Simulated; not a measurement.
# InSbC3: from a guess to a relaxed structure, part 2 of 3

Where does this trial cell of InSbC3 go when cell and atoms are let free?

DFT PBE, scalar-relativistic, plane waves, PAW.

### 4 Relaxation on the finer mesh

The end of the coarse run is made exact in the group found at a tolerance of 0.06 Å and reduced to its primitive cell.

File input.yaml:

```yaml
crystal:
  lattice:
    - [2.6607802294, 0.0, 0.0]
    - [0.0, 6.1236417139, 0.0]
    - [0.0, 0.0, 6.5386673621]
  atoms:
    - { symbol: In, position: [0.5, 0.0, 0.0] }
    - { symbol: Sb, position: [0.5, 0.5, 0.0] }
    - { symbol: C, position: [0.5, 0.5, 0.3664340738] }
    - { symbol: C, position: [0.5, 0.5, 0.6335659262] }
    - { symbol: C, position: [0.0, 0.5, 0.5] }
basis:
  ecutwfc: 420
kpoints:
  mp_grid: { grid: [14, 6, 6] }
hamiltonian:
  xc: pbe
scf:
  occupations: { method: gaussian, width: 0.1 }
output:
  forces: true
  stress: true
  eigenvalues: true
  write_density: true
  write_potential: true
  elf: true
  volumetric_format: npy
relax:
  adjacent_minimum: "off"
  f_tol: 0.01
  max_steps: 80
  cell: { stress_tol: 0.05 }
```

Command:

```console
$ dft run input.yaml --threads 1 --pin off --max-ram 2560MiB --backend cpu --events-out ev --progress --plain --runs-dir out
```

Log:

```text
Warning: RAYON_NUM_THREADS=1 ignored (pool sized by the plan → 1); use --threads N
Engine: dft, x86_64-unknown-linux-gnu
Pseudopotentials: kind: paw
Pseudopotential: In, paw, valence charge 13, recommended cutoff 420 eV (normal), In.paw
Pseudopotential: Sb, paw, valence charge 15, recommended cutoff 420 eV (normal), Sb.paw
Pseudopotential: C, paw, valence charge 4, recommended cutoff 420 eV (normal), C.paw
Functional definition: PBE
  parameter kappa = 0.804
  parameter beta = 0.06672455060314922
  exchange = pbe_x(kappa = kappa, mu = beta*pi^2/3)
  correlation = pbe_c(beta = beta)
Crystal: 5 atoms, lattice volume = 106.539 Å³
Basis set: ecut = 420 eV, 2093 PW (Γ), exchange–correlation on 36×90×90 points (8 copies of the dense FFT grid, shifted against one another)
Bands: 25, of which v1, the nominal top of the filled ones, is band 20 counted from 1 (19 counted from 0)
Symmetry: 8 space group operations
Space group: Pmmm (ITA 47), of the structure as read, at distance tolerance 4.7e-5 Å
k-points: 128 of 504
Non-local potential: In, projectors of the file, l = 0: 2, l = 1: 2, l = 2: 2, l = 3: 2
Non-local potential: Sb, projectors of the file, l = 0: 2, l = 1: 2, l = 2: 2, l = 3: 2
Non-local potential: C, projectors of the file, l = 0: 2, l = 1: 2, l = 2: 1
PAW form: soft (Blöchl's): semilocal exchange-correlation on the pseudo side does not see the compensation charge
PAW one-centre angular grid: In, 590 points (default); XC on 64 Gauss nodes
PAW one-centre angular grid: Sb, 590 points (default); XC on 64 Gauss nodes
PAW one-centre angular grid: C, 110 points (default); XC on 64 Gauss nodes
Initial density: superposition of atomic densities (neutral atoms: chi_scale 0, normalization atom), corrected by the library's trained network
Initial wavefunctions: pseudopotential atomic-orbital guess
Functional: x = pbe(κ = 0.804, μ = 0.2195149727645171), c = pbe(β = 0.06672455060314922)
SCF iter   1: F=—  HF=-12826.564224 eV  |F-HF|=—  |Δ(HF+E_count)|=         —  Δρ=1.89e-2  dr2=1.27e0  ethr=1.77e-3  ⟨swp⟩=6.7  Hψ=16029  notcnv=0
preconditioner: auto → LDOS  [metal: Δε(μ)=0.009 eV  Ē_g=12.063 eV  σ=0.100 eV  W_gap=0.05  n_scr=20 (ndim 8)  ℏωp=19.7 eV  f_vac=0.194  D(μ)=2.11/eV (n_scr^D=8)  β→1.0]
SCF iter   2: F=—  HF=-12826.381028 eV  |F-HF|=—  |Δ(HF+E_count)|=   1.83e-1  Δρ=5.73e-3  dr2=4.29e-2  ethr=1.77e-3  ⟨swp⟩=2.2  Hψ=5868  notcnv=0  defer=49
SCF iter   3: F=—  HF=-12826.377074 eV  |F-HF|=—  |Δ(HF+E_count)|=   3.95e-3  Δρ=1.95e-3  dr2=4.45e-3  ethr=1.07e-4  ⟨swp⟩=2.0  Hψ=5398  notcnv=0  defer=50
SCF iter   4: F=—  HF=-12826.376328 eV  |F-HF|=—  |Δ(HF+E_count)|=   7.47e-4  Δρ=3.49e-4  dr2=3.31e-4  ethr=1.11e-5  ⟨swp⟩=2.0  Hψ=4789  notcnv=0  defer=50
SCF iter   5: F=—  HF=-12826.376371 eV  |F-HF|=—  |Δ(HF+E_count)|=   4.39e-5  Δρ=1.55e-4  dr2=5.13e-5  ethr=8.28e-7  ⟨swp⟩=2.3  Hψ=4538  notcnv=0  defer=50
SCF iter   6: F=—  HF=-12826.376364 eV  |F-HF|=—  |Δ(HF+E_count)|=   7.26e-6  Δρ=5.78e-5  dr2=5.23e-6  ethr=1.28e-7  ⟨swp⟩=2.0  Hψ=4985  notcnv=0  defer=50
SCF iter   7: F=—  HF=-12826.376364 eV  |F-HF|=—  |Δ(HF+E_count)|=   1.41e-7  Δρ=1.14e-5  dr2=2.36e-7  ethr=1.31e-8  ⟨swp⟩=2.0  Hψ=4955  notcnv=0  defer=50
SCF iter   8: F=-12826.376364 eV  HF=-12826.376364 eV  |F-HF|=7.00e-9  |Δ(HF+E_count)|=   9.37e-8  Δρ=3.88e-6  dr2=2.01e-8  ethr=2.50e-10  ⟨swp⟩=12.3  Hψ=24970  notcnv=0
SCF 1 converged in 8 iterations: F = -12826.376364 eV  dr2 = 2.01e-8
relax step   1: F+E_penalty+E_count = -12826.37636436 eV  Δ(F+E_penalty+E_count) = +0.000e0 eV  max|allowed force component| = 1.216e-1 eV/Å  Δτ_max = 0.0000 Å  P = -1.491 GPa  Ω = 106.539 Å³  (8 SCF iters, dr2 threshold 1.00e-7 eV, accepted)
Crystal: 5 atoms, lattice volume = 108.909 Å³
Basis set: ecut = 420 eV, 2145 PW (Γ), exchange–correlation on 36×90×90 points (8 copies of the dense FFT grid, shifted against one another)
Initial density: handed on by an earlier stage of this run
Initial wavefunctions: those handed on with the density
iter 1 solved again at ethr=3.59e-5 eV; its pass at ethr=3.10e-3 eV (dr2=1.44e-2 eV) is discarded
SCF iter   1: F=—  HF=-12826.427901 eV  |F-HF|=—  |Δ(HF+E_count)|=         —  Δρ=2.63e-3  dr2=1.52e-2  ethr=3.59e-5  ⟨swp⟩=1.9  Hψ=21277  notcnv=0
preconditioner: auto → LDOS  [metal: Δε(μ)=0.007 eV  Ē_g=12.017 eV  σ=0.100 eV  W_gap=0.04  n_scr=20 (ndim 8)  ℏωp=19.5 eV  f_vac=0.199  D(μ)=2.26/eV (n_scr^D=8)  β→1.0]
SCF iter   2: F=—  HF=-12826.424965 eV  |F-HF|=—  |Δ(HF+E_count)|=   2.94e-3  Δρ=8.26e-4  dr2=8.85e-4  ethr=3.59e-5  ⟨swp⟩=2.0  Hψ=4316  notcnv=0
SCF iter   3: F=—  HF=-12826.425141 eV  |F-HF|=—  |Δ(HF+E_count)|=   1.76e-4  Δρ=3.28e-4  dr2=1.43e-4  ethr=2.21e-6  ⟨swp⟩=2.1  Hψ=5166  notcnv=0
SCF iter   4: F=—  HF=-12826.425105 eV  |F-HF|=—  |Δ(HF+E_count)|=   3.52e-5  Δρ=1.13e-4  dr2=2.27e-5  ethr=3.59e-7  ⟨swp⟩=2.0  Hψ=5085  notcnv=0
SCF iter   5: F=—  HF=-12826.425104 eV  |F-HF|=—  |Δ(HF+E_count)|=   1.52e-6  Δρ=3.87e-5  dr2=3.07e-6  ethr=5.67e-8  ⟨swp⟩=2.0  Hψ=4903  notcnv=0
SCF iter   6: F=-12826.425104 eV  HF=-12826.425104 eV  |F-HF|=2.15e-8  |Δ(HF+E_count)|=   2.01e-7  Δρ=1.12e-5  dr2=2.31e-7  ethr=1.25e-9  ⟨swp⟩=11.8  Hψ=29734  notcnv=0
SCF 2 converged in 6 iterations: F = -12826.425104 eV  dr2 = 2.31e-7
  Residual-converged pass: ⟨swp⟩=1.0  Hψ=3718  notcnv=0  max |occ|·‖R‖ = 7.1e-9 eV (tolerance 1.0e-8 eV)  dr2=2.31e-7  dr2_onsite=1.17e-8  max |Δocc| = 7.2e-11
relax step   2: F+E_penalty+E_count = -12826.42510370 eV  Δ(F+E_penalty+E_count) = -4.874e-2 eV  max|allowed force component| = 1.903e-1 eV/Å  Δτ_max = 0.0119 Å  P = -0.384 GPa  Ω = 108.909 Å³  energy of the carried Pulay correction = -2.641e-3 eV  (6 SCF iters, dr2 threshold 5.00e-7 eV, accepted)
Crystal: 5 atoms, lattice volume = 107.773 Å³
Basis set: ecut = 420 eV, 2125 PW (Γ), exchange–correlation on 36×90×90 points (8 copies of the dense FFT grid, shifted against one another)
iter 1 solved again at ethr=2.45e-6 eV; its pass at ethr=3.10e-3 eV (dr2=9.80e-4 eV) is discarded
SCF iter   1: F=—  HF=-12826.429476 eV  |F-HF|=—  |Δ(HF+E_count)|=         —  Δρ=5.91e-4  dr2=9.73e-4  ethr=2.45e-6  ⟨swp⟩=2.7  Hψ=20598  notcnv=0
preconditioner: auto → LDOS  [metal: Δε(μ)=0.010 eV  Ē_g=12.059 eV  σ=0.100 eV  W_gap=0.05  n_scr=20 (ndim 8)  ℏωp=19.6 eV  f_vac=0.194  D(μ)=2.30/eV (n_scr^D=10)  β→1.0]
SCF iter   2: F=—  HF=-12826.429255 eV  |F-HF|=—  |Δ(HF+E_count)|=   2.21e-4  Δρ=2.36e-4  dr2=5.70e-5  ethr=2.43e-6  ⟨swp⟩=2.0  Hψ=4336  notcnv=0
SCF iter   3: F=—  HF=-12826.429231 eV  |F-HF|=—  |Δ(HF+E_count)|=   2.43e-5  Δρ=1.07e-4  dr2=1.58e-5  ethr=1.42e-7  ⟨swp⟩=2.0  Hψ=5132  notcnv=0
SCF iter   4: F=—  HF=-12826.429227 eV  |F-HF|=—  |Δ(HF+E_count)|=   3.66e-6  Δρ=2.81e-5  dr2=1.17e-6  ethr=3.95e-8  ⟨swp⟩=2.0  Hψ=4997  notcnv=0
SCF iter   5: F=-12826.429227 eV  HF=-12826.429227 eV  |F-HF|=5.92e-8  |Δ(HF+E_count)|=   1.14e-7  Δρ=1.13e-5  dr2=2.07e-7  ethr=1.25e-9  ⟨swp⟩=11.1  Hψ=25187  notcnv=0
SCF 3 converged in 5 iterations: F = -12826.429227 eV  dr2 = 2.07e-7
  Residual-converged pass: ⟨swp⟩=1.1  Hψ=3719  notcnv=0  max |occ|·‖R‖ = 7.0e-9 eV (tolerance 1.0e-8 eV)  dr2=2.07e-7  dr2_onsite=2.05e-8  max |Δocc| = 2.0e-9
relax step   3: F+E_penalty+E_count = -12826.42922744 eV  Δ(F+E_penalty+E_count) = -4.124e-3 eV  max|allowed force component| = 1.605e-1 eV/Å  Δτ_max = 0.0001 Å  P = -0.127 GPa  Ω = 107.773 Å³  energy of the carried Pulay correction = -1.382e-3 eV  (5 SCF iters, dr2 threshold 5.00e-7 eV, accepted)
[... 8 lines left out ...]
relax step   4: F+E_penalty+E_count = -12826.43033026 eV  Δ(F+E_penalty+E_count) = -1.103e-3 eV  max|allowed force component| = 8.182e-2 eV/Å  Δτ_max = 0.0035 Å  P = -0.069 GPa  Ω = 107.572 Å³  energy of the carried Pulay correction = -1.158e-3 eV  (4 SCF iters, dr2 threshold 5.00e-7 eV, accepted)
[... 9 lines left out ...]
relax step   5: F+E_penalty+E_count = -12826.43056590 eV  Δ(F+E_penalty+E_count) = -2.356e-4 eV  max|allowed force component| = 7.550e-4 eV/Å  Δτ_max = 0.0035 Å  P = -0.002 GPa  Ω = 107.639 Å³  energy of the carried Pulay correction = -1.233e-3 eV  (4 SCF iters, dr2 threshold 4.18e-7 eV, accepted)
[... 10 lines left out ...]
relax step   6: F+E_penalty+E_count = -12826.43328988 eV  Δ(F+E_penalty+E_count) = -2.724e-3 eV  max|allowed force component| = 1.251e-5 eV/Å  Δτ_max = 0.0000 Å  P = +0.024 GPa  Ω = 107.639 Å³  stress off target by 1.08e-1 GPa  SCF on the basis re-selected at this cell (its energy is not comparable with the rows above)  (6 SCF iters)
[... 11 lines left out ...]
relax step   7: F+E_penalty+E_count = -12826.43316902 eV  Δ(F+E_penalty+E_count) = +1.209e-4 eV  max|allowed force component| = 7.176e-4 eV/Å  Δτ_max = 0.0001 Å  P = +0.012 GPa  Ω = 107.808 Å³  energy of the carried Pulay correction = -1.950e-4 eV  (5 SCF iters, dr2 threshold 2.90e-8 eV, accepted)
iter 1 solved again at ethr=1.74e-7 eV; its pass at ethr=3.10e-3 eV (dr2=6.96e-5 eV) is discarded
SCF iter   1: F=—  HF=-12826.433376 eV  |F-HF|=—  |Δ(HF+E_count)|=         —  Δρ=6.69e-6  dr2=1.39e-8  ethr=1.74e-7  ⟨swp⟩=3.3  Hψ=24436  notcnv=0
eigensolver tolerance schedule: the retry pair's looser diagonalisation over-reported the residual by 5020.70 of it (diagonalisation noise at 0.39 of the residual, at the tolerance the schedule requests for it); recorded, not acted on — ethr = c·dr2/N_el stays at c = 1.0e-1
preconditioner: auto → LDOS  [metal: Δε(μ)=0.002 eV  Ē_g=12.066 eV  σ=0.100 eV  W_gap=0.01  n_scr=20 (ndim 8)  ℏωp=19.6 eV  f_vac=0.195  D(μ)=2.26/eV (n_scr^D=8)  β→1.0]
SCF iter   2: F=—  HF=-12826.433353 eV  |F-HF|=—  |Δ(HF+E_count)|=   2.27e-5  Δρ=2.22e-6  dr2=4.21e-9  ethr=3.47e-11  ⟨swp⟩=3.2  Hψ=8058  notcnv=0
SCF iter   3: F=—  HF=-12826.433353 eV  |F-HF|=—  |Δ(HF+E_count)|=   1.40e-9  Δρ=6.24e-7  dr2=3.50e-10  ethr=1.05e-11  ⟨swp⟩=2.0  Hψ=5035  notcnv=0
SCF iter   4: F=-12826.433353 eV  HF=-12826.433353 eV  |F-HF|=7.28e-12  |Δ(HF+E_count)|=  5.35e-10  Δρ=1.44e-7  dr2=4.15e-11  ethr=1.00e-12  ⟨swp⟩=6.2  Hψ=19890  notcnv=0
SCF 8 converged in 4 iterations: F = -12826.433353 eV  dr2 = 4.15e-11
relax step   8: F+E_penalty+E_count = -12826.43335282 eV  Δ(F+E_penalty+E_count) = -1.838e-4 eV  max|allowed force component| = 6.662e-4 eV/Å  Δτ_max = 0.0000 Å  P = +0.012 GPa  Ω = 107.808 Å³  stress off target by 1.56e-2 GPa  SCF on the basis re-selected at this cell (its energy is not comparable with the rows above)  (4 SCF iters)
basis re-selected at this cell: Δ(F+E_penalty+E_count) = -1.838e-4 eV, ΔP = +0.000 GPa vs the last step (what re-selecting the basis moved, of the pressure what is left beyond the Pulay correction that the steps carried, after the strain that the cell walked since its last selection, with what the two solves' SCF thresholds leave and, on support functions, any second-order correction that the steps lacked; it is no measure of the basis error at this ecutwfc). This SCF's stress stands 1.56e-2 GPa from its target on what of the cell is left free (relax.cell.stress_tol is 5.00e-2 GPa) and its largest allowed force component is 6.66e-4 eV/Å (relax.f_tol is 1.00e-2 eV/Å): within both
SCF converged after 4 iterations
Free energy (F): -12826.433353 eV
Harris-Foulkes:  -12826.433353 eV  (|F-HF|=7.28e-12)
Internal energy: -12826.422074 eV  (E = F + TS)
E sigma→0 (E₀):  -12826.427713 eV
Entropy (-TS):   -0.011279 eV (-2.256 meV/atom)
Fermi energy:    6.322580 eV
--- Per-component energies (eV) ---
  E_band       = -337.644467
  E_kinetic    = 705.999175
  E_local      = -4509.784334  (includes V_loc(G=0)·N_el)
  E_nonlocal   = 809.424211
  E_hartree    = 1919.231828
  E_xc         = -494.498759
  E_vxc        = -369.431882  (∫ρ·V_xc dr)
  E_paw        = -9024.029300  (= ΣΔE_a)
  E_vpaw       = -812.315634  (= ΣTr[D̂ρ^β])
  E_aug_tail   = 0.000044  (compensation charges beyond the density's cutoff)
  E_ewald      = -2232.764938
  E_smearing   = -0.011279  (= −TS)
  E_closure    = 0.000000  (closes the sum)
  Σ components = -12826.433353   (vs F -12826.433353, Δ=0.00e0)
--- Forces (eV/Å), atoms counted from 1 ---
  atom   1  In     0.00000000     0.00000000     0.00000000
  atom   2  Sb     0.00000000    -0.00000000     0.00000000
  atom   3  C      0.00000000     0.00000000    -0.00066621
  atom   4  C      0.00000000     0.00000000     0.00066621
  atom   5  C     -0.00000000     0.00000000     0.00000000
  max |Σ_I F_I| component: 1.08e-19 eV/Å
--- Stress (GPa, compression-positive) ---
        0.011038       0.000000      -0.000000
        0.000000       0.015639       0.000000
       -0.000000       0.000000       0.008511
  P = ⅓ Tr σ = 0.0117 GPa (0.117 kbar)
--- Band table (eV; the first three rows and the last of 128) ---
  k-point 0: bands = ["-23.7221", "-23.1961", "-23.1925", "-23.1825", "-23.0723", "-13.3062", "-9.4630", "-8.5867", "-8.5306", "-8.1222", "-8.0951", "-6.1563", "-5.5625", "-1.2545", "-0.7550", "-0.3044", "2.0376", "2.9154", "3.1030", "5.3516", "6.3213", "7.7926", "8.6811", "9.7529", "10.5723"]
  k-point 1: bands = ["-23.7221", "-23.1960", "-23.1925", "-23.1824", "-23.0723", "-13.3037", "-9.4631", "-8.5889", "-8.5307", "-8.1222", "-8.0951", "-6.5661", "-4.9457", "-1.2537", "-0.7210", "-0.3110", "1.3088", "1.8986", "4.7821", "5.5880", "6.2091", "7.7736", "8.6847", "10.1233", "10.5633"]
  k-point 2: bands = ["-23.7221", "-23.1959", "-23.1925", "-23.1825", "-23.0723", "-13.2985", "-9.4633", "-8.5937", "-8.5307", "-8.1222", "-8.0951", "-6.9432", "-4.0124", "-1.2514", "-0.6469", "-0.4816", "0.0080", "1.6428", "5.7934", "6.0792", "6.7053", "7.7363", "8.6502", "10.2571", "10.4743"]
  k-point 127: bands = ["-23.4499", "-23.3295", "-23.1920", "-23.1544", "-22.9531", "-10.6460", "-8.8695", "-8.8547", "-8.4476", "-8.4259", "-7.9873", "-7.7894", "-2.8174", "-1.8758", "0.8834", "1.1517", "2.0302", "3.4686", "4.2230", "4.5786", "4.7348", "7.4410", "10.1416", "10.3412", "10.6853"]
--- Relaxed structure (6 steps of the walk, 6 accepted, 2 SCFs on fresh bases) ---
  F+E_penalty+E_count = -12826.43335282 eV   max|allowed force component| = 6.662e-4 eV/Å   (the final SCF, on the basis selected at the relaxed cell)
  cell:  # Å, volume = 107.8082 Å³
    - [2.6307049094949466, 7.566787247224363e-33, -1.5133574494448725e-33]
    - [1.741455138433526e-32, 6.3686964255442, 8.19895792712684e-18]
    - [-3.718962149725333e-33, 8.754636718808336e-18, 6.434713748865092]
  atoms:
    - { symbol: In, position: [0.49999999999999994, -3.777527372136409e-34, 5.306045956800813e-20] }
    - { symbol: Sb, position: [0.49999999999999994, 0.49999999999999994, 5.306045956800806e-20] }
    - { symbol: C, position: [0.49999999999999994, 0.49999999999999994, 0.36566955661763967] }
    - { symbol: C, position: [0.49999999999999994, 0.49999999999999994, 0.6343304433823601] }
    - { symbol: C, position: [-3.6191075142295935e-36, 0.49999999999999994, 0.49999999999999994] }
```

Run time: 4.2 min. Hardware: 1 thread of Intel Xeon Platinum 8259CL at 2.50GHz (Skylake/Cascade Lake), shared host; peak memory 0.59 GiB.

Step by step:

| step | E - E(step 1) (eV/cell) | largest force component (eV/Å) | pressure (GPa) | volume (Å³) |
| --- | --- | --- | --- | --- |
| 1 | 0.0000 | 0.1216 | -1.49 | 106.54 |
| 2 | -0.0487 | 0.1903 | -0.38 | 108.91 |
| 3 | -0.0529 | 0.1605 | -0.13 | 107.77 |
| 4 | -0.0540 | 0.0818 | -0.07 | 107.57 |
| 5 | -0.0542 | 0.0008 | 0.00 | 107.64 |
| 6 | -0.0569 | 0.0000 | 0.02 | 107.64 |
| 7 | -0.0568 | 0.0007 | 0.01 | 107.81 |
| 8 | -0.0570 | 0.0007 | 0.01 | 107.81 |

Step 1 is the start. Steps 6, 8 each repeat the geometry before them on a plane-wave basis chosen anew, so the energy can jump there without any move.

|  | before | after | change |
| --- | --- | --- | --- |
| a (Å) | 2.661 | 2.631 | -1.1 % |
| b (Å) | 6.124 | 6.369 | +4.0 % |
| c (Å) | 6.539 | 6.435 | -1.6 % |
| volume (Å³/atom) | 21.31 | 21.56 | +1.2 % |
| shortest distance (Å) | 1.591 | 1.574 | -1.1 % |
| space group (0.01 Å) | Pmmm | Pmmm | same |

The run keeps the 8 symmetry operations of the start, so it could not have lowered the symmetry.

Density in a lattice plane of the grid's cell (edges 6.37 and 6.43 Å, at 0.500 of the third edge), which holds In and Sb and C.

Values in e/Å³, 12 rows by 12 columns:
```
 4.40  1.69  0.26  0.15  0.33  1.52  4.98  1.52  0.33  0.15  0.26  1.69
 0.38  0.23  0.09  0.07  0.15  0.36  0.54  0.36  0.15  0.07  0.09  0.23
 0.06  0.05  0.03  0.04  0.14  0.50  0.89  0.50  0.14  0.04  0.03  0.05
 0.01  0.01  0.01  0.04  0.21  1.14  1.81  1.14  0.21  0.04  0.01  0.01
 0.00  0.00  0.01  0.03  0.18  0.89  1.40  0.89  0.18  0.03  0.01  0.00
 0.00  0.00  0.00  0.02  0.13  0.51  0.92  0.51  0.13  0.02  0.00  0.00
 0.00  0.00  0.01  0.03  0.18  0.89  1.40  0.89  0.18  0.03  0.01  0.00
 0.01  0.01  0.01  0.04  0.21  1.14  1.81  1.14  0.21  0.04  0.01  0.01
 0.06  0.05  0.03  0.04  0.14  0.50  0.89  0.50  0.14  0.04  0.03  0.05
 0.38  0.23  0.09  0.07  0.15  0.36  0.54  0.36  0.15  0.07  0.09  0.23
 4.40  1.69  0.26  0.15  0.33  1.52  4.98  1.52  0.33  0.15  0.26  1.69
12.96  4.54  0.43  0.20  0.51  5.20 23.14  5.20  0.51  0.20  0.43  4.54
```
Columns run along the first of these edges and rows up along the second, over one cell in 12 and 12 even steps from the bottom left corner. Atoms in the plane (fractional): In at (1.00, 0.00), Sb at (0.50, 0.00), C at (0.50, 0.37), C at (0.50, 0.63).

ELF in the same plane.

Values, 12 rows by 12 columns:
```
0.11 0.26 0.23 0.40 0.51 0.28 0.09 0.28 0.51 0.40 0.23 0.26
0.27 0.25 0.22 0.21 0.36 0.35 0.33 0.35 0.36 0.21 0.22 0.25
0.30 0.25 0.11 0.10 0.46 0.80 0.87 0.80 0.46 0.10 0.11 0.25
0.17 0.09 0.03 0.16 0.72 0.80 0.26 0.80 0.72 0.16 0.03 0.09
0.03 0.01 0.01 0.10 0.45 0.60 0.20 0.60 0.45 0.10 0.01 0.01
0.00 0.00 0.00 0.03 0.17 0.36 0.48 0.36 0.17 0.03 0.00 0.00
0.03 0.01 0.01 0.10 0.45 0.60 0.20 0.60 0.45 0.10 0.01 0.01
0.17 0.09 0.03 0.16 0.72 0.80 0.26 0.80 0.72 0.16 0.03 0.09
0.30 0.25 0.11 0.10 0.46 0.80 0.87 0.80 0.46 0.10 0.11 0.25
0.27 0.25 0.22 0.21 0.36 0.35 0.33 0.35 0.36 0.21 0.22 0.25
0.11 0.26 0.23 0.40 0.51 0.28 0.09 0.28 0.51 0.40 0.23 0.26
0.00 0.10 0.25 0.47 0.49 0.09 0.00 0.09 0.49 0.47 0.25 0.10
```
Columns run along the first of these edges and rows up along the second, over one cell in 12 and 12 even steps from the bottom left corner. Atoms in the plane (fractional): In at (1.00, 0.00), Sb at (0.50, 0.00), C at (0.50, 0.37), C at (0.50, 0.63).

Both are smooth fields of the valence electrons: close to the nuclei they are not physical.

Outside the cores ELF peaks at 0.89 beside C, off the lines to its neighbours, 0.7 Å from C; 0.84 on the C–C line, 0.7 Å from C; 0.63 on the Sb–In line, 1.4 Å from Sb.

(Part 2 of 3 ends here.)
